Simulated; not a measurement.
# SrB: a trial structure relaxed, part 3 of 3

Aim: relax SrB from this start, FeB type (Pnma, No. 62), and see where it ends.

DFT PBE, scalar-relativistic, plane waves, PAW.

## 5. Relaxing cell and atoms

Contents of input.yaml:

```yaml
crystal:
  lattice:
    - [7.6058194183, 0.0, 0.0]
    - [0.0, 3.2645944346, 0.0]
    - [0.0, 0.0, 7.623508158]
  atoms:
    - { symbol: Sr, position: [0.206790467, 0.25, 0.2067101181] }
    - { symbol: Sr, position: [0.793209533, 0.75, 0.7932898819] }
    - { symbol: Sr, position: [0.293209533, 0.75, 0.7067101181] }
    - { symbol: Sr, position: [0.706790467, 0.25, 0.2932898819] }
    - { symbol: B, position: [0.0037410294, 0.25, 0.5200299001] }
    - { symbol: B, position: [0.9962589706, 0.75, 0.4799700999] }
    - { symbol: B, position: [0.4962589706, 0.75, 0.0200299001] }
    - { symbol: B, position: [0.5037410294, 0.25, 0.9799700999] }
basis:
  ecutwfc: 420
kpoints:
  mp_grid: { grid: [6, 12, 6] }
hamiltonian:
  xc: pbe
scf:
  occupations: { method: gaussian, width: 0.1 }
output:
  forces: true
  stress: true
  eigenvalues: true
relax:
  adjacent_minimum: "off"
  f_tol: 0.01
  max_steps: 80
  cell: { stress_tol: 0.05 }
```

On the command line:

```
$ dft run input.yaml --threads 1 --pin off --max-ram 2560MiB --backend cpu --events-out ev --progress --plain --runs-dir out
```

The program printed:

```text
Warning: RAYON_NUM_THREADS=1 ignored (pool sized by the plan → 1); use --threads N
Engine: dft, aarch64-unknown-linux-gnu
Pseudopotentials: kind: paw
Pseudopotential: Sr, paw, valence charge 10, recommended cutoff 420 eV (normal), Sr.paw
Pseudopotential: B, paw, valence charge 3, recommended cutoff 420 eV (normal), B.paw
Functional definition: PBE
  parameter kappa = 0.804
  parameter beta = 0.06672455060314922
  exchange = pbe_x(kappa = kappa, mu = beta*pi^2/3)
  correlation = pbe_c(beta = beta)
Crystal: 8 atoms, lattice volume = 189.291 Å³
Basis set: ecut = 420 eV, 3699 PW (Γ), exchange–correlation on 108×48×108 points (8 copies of the dense FFT grid, shifted against one another)
Bands: 34, of which v1, the nominal top of the filled ones, is band 26 counted from 1 (25 counted from 0)
Symmetry: 8 space group operations
Space group: Pnma (ITA 62), of the structure as read, at distance tolerance 5.7e-5 Å
k-points: 112 of 432
Non-local potential: Sr, projectors of the file, l = 0: 3, l = 1: 2, l = 2: 2
Non-local potential: B, projectors of the file, l = 0: 2, l = 1: 2, l = 2: 1
PAW form: soft (Blöchl's): semilocal exchange-correlation on the pseudo side does not see the compensation charge
PAW one-centre angular grid: Sr, 110 points (default); XC on 64 Gauss nodes
PAW one-centre angular grid: B, 110 points (default); XC on 64 Gauss nodes
Initial density: superposition of atomic densities (neutral atoms: chi_scale 0, normalization atom), corrected by the library's trained network
Initial wavefunctions: pseudopotential atomic-orbital guess
Functional: x = pbe(κ = 0.804, μ = 0.2195149727645171), c = pbe(β = 0.06672455060314922)
SCF iter   1: F=—  HF=-14800.447453 eV  |F-HF|=—  |Δ(HF+E_count)|=         —  Δρ=3.35e-3  dr2=6.68e-2  ethr=1.77e-3  ⟨swp⟩=12.2  Hψ=25120  notcnv=0
preconditioner: auto → Kerker (q_TF=auto, 2.200 Å⁻¹)  [metal: Δε(μ)=0.020 eV  Ē_g=5.329 eV  σ=0.100 eV  W_gap=0.11  n_scr=30 (ndim 8)  ℏωp=12.1 eV  f_vac=0.000  D(μ)=4.76/eV (n_scr^D=30)]
SCF iter   2: F=—  HF=-14800.441399 eV  |F-HF|=—  |Δ(HF+E_count)|=   6.05e-3  Δρ=2.25e-3  dr2=3.16e-2  ethr=1.28e-4  ⟨swp⟩=1.3  Hψ=4919  notcnv=0  defer=5
SCF iter   3: F=—  HF=-14800.435966 eV  |F-HF|=—  |Δ(HF+E_count)|=   5.43e-3  Δρ=4.22e-4  dr2=7.28e-4  ethr=6.08e-5  ⟨swp⟩=2.1  Hψ=4223  notcnv=0  defer=5
SCF iter   4: F=—  HF=-14800.435859 eV  |F-HF|=—  |Δ(HF+E_count)|=   1.07e-4  Δρ=1.10e-4  dr2=3.02e-5  ethr=1.40e-6  ⟨swp⟩=2.2  Hψ=5869  notcnv=0  defer=5
SCF iter   5: F=—  HF=-14800.436086 eV  |F-HF|=—  |Δ(HF+E_count)|=   2.27e-4  Δρ=3.65e-5  dr2=3.28e-6  ethr=5.81e-8  ⟨swp⟩=2.4  Hψ=5954  notcnv=0  defer=8
SCF iter   6: F=—  HF=-14800.436087 eV  |F-HF|=—  |Δ(HF+E_count)|=   3.18e-7  Δρ=8.41e-6  dr2=1.68e-7  ethr=6.30e-9  ⟨swp⟩=2.8  Hψ=6462  notcnv=0  defer=8
SCF iter   7: F=-14800.436087 eV  HF=-14800.436087 eV  |F-HF|=6.29e-10  |Δ(HF+E_count)|=   6.20e-8  Δρ=2.69e-6  dr2=1.79e-8  ethr=1.92e-10  ⟨swp⟩=12.8  Hψ=19292  notcnv=0
SCF 1 converged in 7 iterations: F = -14800.436087 eV  dr2 = 1.79e-8
relax step   1: F+E_penalty+E_count = -14800.43608668 eV  Δ(F+E_penalty+E_count) = +0.000e0 eV  max|allowed force component| = 1.212e-1 eV/Å  Δτ_max = 0.0000 Å  P = -0.054 GPa  Ω = 189.291 Å³  (7 SCF iters, dr2 threshold 1.00e-7 eV, accepted)
Crystal: 8 atoms, lattice volume = 187.767 Å³
Basis set: ecut = 420 eV, 3687 PW (Γ), exchange–correlation on 108×48×108 points (8 copies of the dense FFT grid, shifted against one another)
Initial density: handed on by an earlier stage of this run
Initial wavefunctions: those handed on with the density
iter 1 solved again at ethr=4.49e-6 eV; its pass at ethr=3.10e-3 eV (dr2=2.34e-3 eV) is discarded
SCF iter   1: F=—  HF=-14800.439713 eV  |F-HF|=—  |Δ(HF+E_count)|=         —  Δρ=1.25e-3  dr2=2.23e-3  ethr=4.49e-6  ⟨swp⟩=3.1  Hψ=26226  notcnv=0
preconditioner: auto → Kerker (q_TF=auto, 2.203 Å⁻¹)  [metal: Δε(μ)=0.005 eV  Ē_g=5.356 eV  σ=0.100 eV  W_gap=0.03  n_scr=30 (ndim 8)  ℏωp=12.1 eV  f_vac=0.000  D(μ)=5.02/eV (n_scr^D=30)]
SCF iter   2: F=—  HF=-14800.439458 eV  |F-HF|=—  |Δ(HF+E_count)|=   2.56e-4  Δρ=7.15e-4  dr2=8.18e-4  ethr=4.29e-6  ⟨swp⟩=1.0  Hψ=3808  notcnv=0
SCF iter   3: F=—  HF=-14800.439320 eV  |F-HF|=—  |Δ(HF+E_count)|=   1.38e-4  Δρ=9.49e-5  dr2=2.14e-5  ethr=1.57e-6  ⟨swp⟩=3.0  Hψ=6349  notcnv=0
SCF iter   4: F=—  HF=-14800.439530 eV  |F-HF|=—  |Δ(HF+E_count)|=   2.10e-4  Δρ=2.93e-5  dr2=1.98e-6  ethr=4.11e-8  ⟨swp⟩=2.7  Hψ=6229  notcnv=0
SCF iter   5: F=-14800.439530 eV  HF=-14800.439530 eV  |F-HF|=4.36e-8  |Δ(HF+E_count)|=   6.12e-7  Δρ=6.67e-6  dr2=1.08e-7  ethr=1.54e-9  ⟨swp⟩=9.0  Hψ=18879  notcnv=0
SCF 2 converged in 5 iterations: F = -14800.439530 eV  dr2 = 1.08e-7
relax step   2: F+E_penalty+E_count = -14800.43953046 eV  Δ(F+E_penalty+E_count) = -3.444e-3 eV  max|allowed force component| = 5.101e-2 eV/Å  Δτ_max = 0.0357 Å  P = +0.153 GPa  Ω = 187.767 Å³  energy of the carried Pulay correction = +5.152e-4 eV  (5 SCF iters, dr2 threshold 8.00e-7 eV, accepted)
Crystal: 8 atoms, lattice volume = 188.310 Å³
iter 1 solved again at ethr=9.59e-7 eV; its pass at ethr=3.10e-3 eV (dr2=4.98e-4 eV) is discarded
SCF iter   1: F=—  HF=-14800.440722 eV  |F-HF|=—  |Δ(HF+E_count)|=         —  Δρ=5.30e-4  dr2=4.52e-4  ethr=9.59e-7  ⟨swp⟩=3.5  Hψ=24314  notcnv=0
preconditioner: auto → Kerker (q_TF=auto, 2.202 Å⁻¹)  [metal: Δε(μ)=0.012 eV  Ē_g=5.346 eV  σ=0.100 eV  W_gap=0.07  n_scr=30 (ndim 8)  ℏωp=12.1 eV  f_vac=0.000  D(μ)=5.12/eV (n_scr^D=30)]
SCF iter   2: F=—  HF=-14800.440660 eV  |F-HF|=—  |Δ(HF+E_count)|=   6.16e-5  Δρ=3.01e-4  dr2=1.69e-4  ethr=8.70e-7  ⟨swp⟩=1.0  Hψ=3808  notcnv=0
SCF iter   3: F=—  HF=-14800.440627 eV  |F-HF|=—  |Δ(HF+E_count)|=   3.36e-5  Δρ=3.93e-5  dr2=3.25e-6  ethr=3.25e-7  ⟨swp⟩=3.0  Hψ=6379  notcnv=0
SCF iter   4: F=—  HF=-14800.440839 eV  |F-HF|=—  |Δ(HF+E_count)|=   2.12e-4  Δρ=9.98e-6  dr2=2.34e-7  ethr=6.24e-9  ⟨swp⟩=2.9  Hψ=6991  notcnv=0
SCF iter   5: F=-14800.440839 eV  HF=-14800.440839 eV  |F-HF|=7.93e-9  |Δ(HF+E_count)|=   1.10e-7  Δρ=2.24e-6  dr2=1.06e-8  ethr=3.22e-10  ⟨swp⟩=7.6  Hψ=17248  notcnv=0
SCF 3 converged in 5 iterations: F = -14800.440839 eV  dr2 = 1.06e-8
relax step   3: F+E_penalty+E_count = -14800.44083929 eV  Δ(F+E_penalty+E_count) = -1.309e-3 eV  max|allowed force component| = 2.980e-2 eV/Å  Δτ_max = 0.0142 Å  P = +0.049 GPa  Ω = 188.310 Å³  energy of the carried Pulay correction = +3.312e-4 eV  (5 SCF iters, dr2 threshold 1.67e-7 eV, accepted)
Crystal: 8 atoms, lattice volume = 188.470 Å³
Basis set: ecut = 420 eV, 3707 PW (Γ), exchange–correlation on 108×48×108 points (8 copies of the dense FFT grid, shifted against one another)
iter 1 solved again at ethr=4.43e-7 eV; its pass at ethr=3.10e-3 eV (dr2=2.30e-4 eV) is discarded
SCF iter   1: F=—  HF=-14800.440980 eV  |F-HF|=—  |Δ(HF+E_count)|=         —  Δρ=3.38e-4  dr2=2.42e-4  ethr=4.43e-7  ⟨swp⟩=4.0  Hψ=23411  notcnv=0
preconditioner: auto → Kerker (q_TF=auto, 2.201 Å⁻¹)  [metal: Δε(μ)=0.008 eV  Ē_g=5.342 eV  σ=0.100 eV  W_gap=0.05  n_scr=30 (ndim 8)  ℏωp=12.1 eV  f_vac=0.000  D(μ)=5.12/eV (n_scr^D=30)]
SCF iter   2: F=—  HF=-14800.440931 eV  |F-HF|=—  |Δ(HF+E_count)|=   4.96e-5  Δρ=1.87e-4  dr2=8.82e-5  ethr=4.43e-7  ⟨swp⟩=1.4  Hψ=4150  notcnv=0
SCF iter   3: F=—  HF=-14800.441120 eV  |F-HF|=—  |Δ(HF+E_count)|=   1.89e-4  Δρ=2.88e-5  dr2=5.10e-6  ethr=1.70e-7  ⟨swp⟩=2.0  Hψ=4953  notcnv=0
SCF iter   4: F=—  HF=-14800.441119 eV  |F-HF|=—  |Δ(HF+E_count)|=   8.97e-7  Δρ=9.73e-6  dr2=2.66e-7  ethr=9.81e-9  ⟨swp⟩=2.9  Hψ=6195  notcnv=0
SCF iter   5: F=-14800.441119 eV  HF=-14800.441119 eV  |F-HF|=6.04e-10  |Δ(HF+E_count)|=   1.24e-8  Δρ=2.06e-6  dr2=7.78e-9  ethr=2.12e-10  ⟨swp⟩=7.9  Hψ=16436  notcnv=0
SCF 4 converged in 5 iterations: F = -14800.441119 eV  dr2 = 7.78e-9
relax step   4: F+E_penalty+E_count = -14800.44111880 eV  Δ(F+E_penalty+E_count) = -2.795e-4 eV  max|allowed force component| = 1.081e-2 eV/Å  Δτ_max = 0.0054 Å  P = -0.035 GPa  Ω = 188.470 Å³  energy of the carried Pulay correction = +2.770e-4 eV  (5 SCF iters, dr2 threshold 1.10e-7 eV, accepted)
Crystal: 8 atoms, lattice volume = 188.406 Å³
iter 1 solved again at ethr=6.45e-8 eV; its pass at ethr=3.10e-3 eV (dr2=3.35e-5 eV) is discarded
SCF iter   1: F=—  HF=-14800.441248 eV  |F-HF|=—  |Δ(HF+E_count)|=         —  Δρ=9.95e-5  dr2=3.80e-5  ethr=6.45e-8  ⟨swp⟩=3.9  Hψ=23844  notcnv=0
preconditioner: auto → Kerker (q_TF=auto, 2.201 Å⁻¹)  [metal: Δε(μ)=0.008 eV  Ē_g=5.345 eV  σ=0.100 eV  W_gap=0.04  n_scr=30 (ndim 8)  ℏωp=12.1 eV  f_vac=0.000  D(μ)=5.10/eV (n_scr^D=30)]
SCF iter   2: F=—  HF=-14800.441219 eV  |F-HF|=—  |Δ(HF+E_count)|=   2.85e-5  Δρ=5.30e-5  dr2=1.04e-5  ethr=6.45e-8  ⟨swp⟩=1.2  Hψ=3924  notcnv=0
SCF iter   3: F=—  HF=-14800.441217 eV  |F-HF|=—  |Δ(HF+E_count)|=   2.30e-6  Δρ=1.01e-5  dr2=4.81e-7  ethr=1.99e-8  ⟨swp⟩=2.2  Hψ=4571  notcnv=0
SCF iter   4: F=-14800.441217 eV  HF=-14800.441217 eV  |F-HF|=5.13e-9  |Δ(HF+E_count)|=   8.21e-8  Δρ=2.99e-6  dr2=2.38e-8  ethr=6.50e-11  ⟨swp⟩=6.1  Hψ=19865  notcnv=0
SCF 5 converged in 4 iterations: F = -14800.441217 eV  dr2 = 2.38e-8
relax step   5: F+E_penalty+E_count = -14800.44121664 eV  Δ(F+E_penalty+E_count) = -9.784e-5 eV  max|allowed force component| = 1.526e-3 eV/Å  Δτ_max = 0.0016 Å  P = -0.012 GPa  Ω = 188.406 Å³  energy of the carried Pulay correction = +2.986e-4 eV  (4 SCF iters, dr2 threshold 3.38e-8 eV, accepted)
Initial wavefunctions: pseudopotential atomic-orbital guess (no wavefunctions were taken with the density)
iter 1 solved again at ethr=7.22e-7 eV; its pass at ethr=3.10e-3 eV (dr2=3.75e-4 eV) is discarded
SCF iter   1: F=—  HF=-14800.440728 eV  |F-HF|=—  |Δ(HF+E_count)|=         —  Δρ=8.36e-6  dr2=4.23e-8  ethr=7.22e-7  ⟨swp⟩=3.9  Hψ=35027  notcnv=0
eigensolver tolerance schedule: the retry pair's looser diagonalisation over-reported the residual by 8875.71 of it (diagonalisation noise at an unbounded share of the residual, at the tolerance the schedule requests for it); recorded, not acted on — ethr = c·dr2/N_el stays at c = 1.0e-1
preconditioner: auto → Kerker (q_TF=auto, 2.201 Å⁻¹)  [metal: Δε(μ)=0.009 eV  Ē_g=5.344 eV  σ=0.100 eV  W_gap=0.05  n_scr=30 (ndim 8)  ℏωp=12.1 eV  f_vac=0.000  D(μ)=5.09/eV (n_scr^D=30)]
SCF iter   2: F=—  HF=-14800.440941 eV  |F-HF|=—  |Δ(HF+E_count)|=   2.13e-4  Δρ=4.49e-6  dr2=1.47e-8  ethr=8.13e-11  ⟨swp⟩=4.0  Hψ=10152  notcnv=0
SCF iter   3: F=—  HF=-14800.440941 eV  |F-HF|=—  |Δ(HF+E_count)|=   5.01e-8  Δρ=1.10e-6  dr2=2.75e-9  ethr=2.83e-11  ⟨swp⟩=2.0  Hψ=5013  notcnv=0
SCF iter   4: F=—  HF=-14800.440941 eV  |F-HF|=—  |Δ(HF+E_count)|=   1.20e-9  Δρ=3.67e-7  dr2=4.94e-10  ethr=5.29e-12  ⟨swp⟩=2.3  Hψ=4808  notcnv=0
SCF iter   5: F=-14800.440941 eV  HF=-14800.440941 eV  |F-HF|=1.09e-11  |Δ(HF+E_count)|=  9.09e-12  Δρ=9.73e-8  dr2=1.60e-11  ethr=1.00e-12  ⟨swp⟩=7.2  Hψ=19847  notcnv=0
SCF 6 converged in 5 iterations: F = -14800.440941 eV  dr2 = 1.60e-11
relax step   6: F+E_penalty+E_count = -14800.44094142 eV  Δ(F+E_penalty+E_count) = +2.752e-4 eV  max|allowed force component| = 1.512e-3 eV/Å  Δτ_max = 0.0000 Å  P = -0.014 GPa  Ω = 188.406 Å³  stress off target by 2.27e-2 GPa  SCF on the basis re-selected at this cell (its energy is not comparable with the rows above)  (5 SCF iters)
basis re-selected at this cell: Δ(F+E_penalty+E_count) = +2.752e-4 eV, ΔP = -0.002 GPa vs the last step (what re-selecting the basis moved, of the pressure what is left beyond the Pulay correction that the steps carried, after the strain that the cell walked since its last selection, with what the two solves' SCF thresholds leave and, on support functions, any second-order correction that the steps lacked; it is no measure of the basis error at this ecutwfc). This SCF's stress stands 2.27e-2 GPa from its target on what of the cell is left free (relax.cell.stress_tol is 5.00e-2 GPa) and its largest allowed force component is 1.51e-3 eV/Å (relax.f_tol is 1.00e-2 eV/Å): within both
SCF converged after 5 iterations
Free energy (F): -14800.440941 eV
Harris-Foulkes:  -14800.440941 eV  (|F-HF|=1.09e-11)
Internal energy: -14800.415482 eV  (E = F + TS)
E sigma→0 (E₀):  -14800.428212 eV
Entropy (-TS):   -0.025459 eV (-3.182 meV/atom)
Fermi energy:    7.486327 eV
--- Per-component energies (eV) ---
  E_band       = -397.749377
  E_kinetic    = 1166.083589
  E_local      = -2901.706784  (includes V_loc(G=0)·N_el)
  E_nonlocal   = 855.764318
  E_hartree    = 725.283925
  E_xc         = -817.943548
  E_vxc        = -795.696971  (∫ρ·V_xc dr)
  E_paw        = -11092.708975  (= ΣΔE_a)
  E_vpaw       = -172.761359  (= ΣTr[D̂ρ^β])
  E_aug_tail   = -0.000016  (compensation charges beyond the density's cutoff)
  E_ewald      = -2735.187991
  E_smearing   = -0.025459  (= −TS)
  E_closure    = -0.000000  (closes the sum)
  Σ components = -14800.440941   (vs F -14800.440941, Δ=0.00e0)
--- Forces (eV/Å), atoms counted from 1 ---
  atom   1  Sr    -0.00036246    -0.00000000     0.00151187
  atom   2  Sr     0.00036246     0.00000000    -0.00151187
  atom   3  Sr     0.00036246    -0.00000000     0.00151187
  atom   4  Sr    -0.00036246     0.00000000    -0.00151187
  atom   5  B     -0.00042836    -0.00000000     0.00041477
  atom   6  B      0.00042836    -0.00000000    -0.00041477
  atom   7  B      0.00042836    -0.00000000     0.00041477
  atom   8  B     -0.00042836    -0.00000000    -0.00041477
  max |Σ_I F_I| component: 4.88e-19 eV/Å
--- Stress (GPa, compression-positive) ---
       -0.022707       0.000000       0.000000
        0.000000      -0.008497       0.000000
        0.000000       0.000000      -0.011632
  P = ⅓ Tr σ = -0.0143 GPa (-0.143 kbar)
--- Band table (eV; the first three rows and the last of 112) ---
  k-point 0: bands = ["-28.2901", "-28.2757", "-28.2683", "-28.2567", "-10.5079", "-10.4550", "-10.4384", "-10.3776", "-10.2159", "-10.1673", "-10.1317", "-10.0647", "-9.9316", "-9.9081", "-9.9058", "-9.8888", "-2.2172", "-1.3998", "3.5718", "3.6270", "4.4343", "4.5925", "5.0896", "5.1333", "5.3982", "7.2169", "7.8206", "8.0048", "8.4927", "8.6345", "8.7507", "9.1149", "9.3508", "11.1468"]
  k-point 1: bands = ["-28.2891", "-28.2767", "-28.2675", "-28.2574", "-10.5055", "-10.4445", "-10.4370", "-10.3621", "-10.2224", "-10.1871", "-10.1296", "-10.0729", "-9.9301", "-9.9097", "-9.9047", "-9.8899", "-2.1669", "-1.4606", "3.6484", "3.7031", "4.4447", "4.5816", "4.8387", "4.9927", "5.6938", "7.2115", "7.8121", "8.0444", "8.3414", "8.5655", "8.7592", "8.9500", "9.6142", "11.4143"]
  k-point 2: bands = ["-28.2865", "-28.2793", "-28.2653", "-28.2595", "-10.4964", "-10.4604", "-10.3871", "-10.3231", "-10.2501", "-10.2343", "-10.1231", "-10.0920", "-9.9258", "-9.9140", "-9.9016", "-9.8930", "-2.0269", "-1.6209", "3.8554", "3.9183", "4.4729", "4.5052", "4.5519", "4.6604", "6.1509", "7.0355", "7.9026", "8.1130", "8.1952", "8.3539", "8.7055", "8.7084", "10.2165", "11.6913"]
  k-point 111: bands = ["-28.1476", "-28.1476", "-28.1476", "-28.1476", "-11.0392", "-11.0392", "-11.0392", "-11.0392", "-10.1878", "-10.1878", "-10.1878", "-10.1878", "-10.0704", "-10.0704", "-10.0704", "-10.0704", "0.3322", "0.3322", "0.3322", "0.3322", "6.5327", "6.5327", "6.5327", "6.5327", "6.7655", "6.7655", "6.7655", "6.7655", "8.7042", "8.7042", "8.7042", "8.7042", "10.8994", "10.8994"]
--- Relaxed structure (5 steps of the walk, 5 accepted, 1 SCFs on fresh bases) ---
  F+E_penalty+E_count = -14800.44094142 eV   max|allowed force component| = 1.512e-3 eV/Å   (the final SCF, on the basis selected at the relaxed cell)
  cell:  # Å, volume = 188.4063 Å³
    - [7.563670097546326, 0.0, 0.0]
    - [0.0, 3.264069996391738, 0.0]
    - [0.0, 0.0, 7.631385007732003]
  atoms:
    - { symbol: Sr, position: [0.20539059597233683, 0.25, 0.20530576898863415] }
    - { symbol: Sr, position: [0.7946094040276631, 0.7500000000000001, 0.7946942310113659] }
    - { symbol: Sr, position: [0.2946094040276633, 0.7500000000000001, 0.7053057689886341] }
    - { symbol: Sr, position: [0.7053905959723369, 0.25, 0.2946942310113658] }
    - { symbol: B, position: [0.004501435324046762, 0.25, 0.521662672181694] }
    - { symbol: B, position: [0.9954985646759533, 0.7500000000000001, 0.47833732781830607] }
    - { symbol: B, position: [0.4954985646759533, 0.7500000000000001, 0.021662672181693942] }
    - { symbol: B, position: [0.5045014353240468, 0.25, 0.978337327818306] }
```

Run time: 3.9 min. Hardware: 1 thread of Arm Neoverse V2, shared host; peak memory 0.75 GiB.

Step by step:

```csv
step,E - E(step 1) (eV/cell),largest force component (eV/Å),pressure (GPa),volume (Å³)
1,0.0000,0.1212,-0.05,189.29
2,-0.0034,0.0510,0.15,187.77
3,-0.0048,0.0298,0.05,188.31
4,-0.0050,0.0108,-0.04,188.47
5,-0.0051,0.0015,-0.01,188.41
6,-0.0049,0.0015,-0.01,188.41
```

Step 1 is the start. Step 6 repeats the geometry before it on a plane-wave basis chosen anew for that cell, so its energy need not be comparable with the rows above.

|  | before | after | change |
| --- | --- | --- | --- |
| a (Å) | 7.606 | 7.564 | -0.6 % |
| b (Å) | 3.265 | 3.264 | 0.0 % |
| c (Å) | 7.624 | 7.631 | +0.1 % |
| volume (Å³/atom) | 23.66 | 23.55 | -0.5 % |
| shortest distance (Å) | 1.662 | 1.667 | +0.3 % |
| space group (0.01 Å) | Pnma | Pnma | same |

Forces and stress were held to the start's 8 operations: a distortion of lower symmetry was not tested.

## 6. Changed: mp_grid.grid [2, 4, 2]

Contents of input.yaml:

```yaml
crystal:
  lattice:
    - [7.5636700975, 0.0, 0.0]
    - [0.0, 3.2640699964, 0.0]
    - [0.0, 0.0, 7.6313850077]
  atoms:
    - { symbol: Sr, position: [0.205390596, 0.25, 0.205305769] }
    - { symbol: Sr, position: [0.794609404, 0.75, 0.794694231] }
    - { symbol: Sr, position: [0.294609404, 0.75, 0.705305769] }
    - { symbol: Sr, position: [0.705390596, 0.25, 0.294694231] }
    - { symbol: B, position: [0.0045014353, 0.25, 0.5216626722] }
    - { symbol: B, position: [0.9954985647, 0.75, 0.4783373278] }
    - { symbol: B, position: [0.4954985647, 0.75, 0.0216626722] }
    - { symbol: B, position: [0.5045014353, 0.25, 0.9783373278] }
basis:
  ecutwfc: 420
kpoints:
  mp_grid: { grid: [2, 4, 2] }
hamiltonian:
  xc: pbe
scf:
  occupations: { method: gaussian, width: 0.1 }
output:
  forces: true
  eigenvalues: true
  stress: true
```

On the command line:

```
$ dft run input.yaml --threads 1 --pin off --max-ram 2560MiB --backend cpu --events-out ev --progress --plain --runs-dir out
```

The program printed, shortened:

```text
Warning: RAYON_NUM_THREADS=1 ignored (pool sized by the plan → 1); use --threads N
[...]
[... 4 set-up lines as earlier in the session ...]
[...]
Crystal: 8 atoms, lattice volume = 188.406 Å³
[...]
  atom   5  B     -0.07331181     0.00000000    -0.06657801
  atom   6  B      0.07331181    -0.00000000     0.06657801
  atom   7  B      0.07331181     0.00000000    -0.06657801
  atom   8  B     -0.07331181    -0.00000000     0.06657801
[...]
--- Stress (GPa, compression-positive) ---
       -0.201735       0.000000       0.000000
        0.000000       0.534977       0.000000
        0.000000       0.000000      -0.856535
  P = ⅓ Tr σ = -0.1744 GPa (-1.744 kbar)
--- Band table (eV; the first three rows and the last of 12) ---
[...]
```

It took 4.1 s on 1 thread of Arm Neoverse V2, shared host; peak memory 0.38 GiB.

```
    run     ending   energy change  pressure (GPa)  gap (eV)  force (eV/Å)  cycles     time
 step 5  converged               0             0.0      0.00          0.00       -  3.9 min
variant  converged  -10.6 meV/atom            -0.2      0.00          0.10       6    4.1 s
```

Changing the k-point mesh moves the energy by -10.6 meV/atom, and the largest force goes from 0.00 to 0.10 eV/Å. Sampling errors of the energy have no fixed sign. These settings are too coarse to quote as the system's properties.

## 7. Results

The summary covers parts 1 to 3. Changes of volume or cell count from the first structure of part 1.

Formation energies count from the elements, computed with the same settings in runs not shown here.

```
                          quantity                                                                      value
                              cell  a = 7.564 Å, b = 3.264 Å, c = 7.631 Å, α = 90.00°, β = 90.00°, γ = 90.00°
                       space group                                                              Pnma (No. 62)
                            volume                                                              23.55 Å³/atom
                   gap on the mesh                                                               none (metal)
formation energy from the elements                                                             +0.014 eV/atom
```

In words: The space group stayed Pnma, and from the first guess the volume went from 20.44 to 23.55 Å³/atom. The formation energy of +0.01 eV/atom is positive, so the elements lie lower than this structure; another structure of the compound can lie lower.
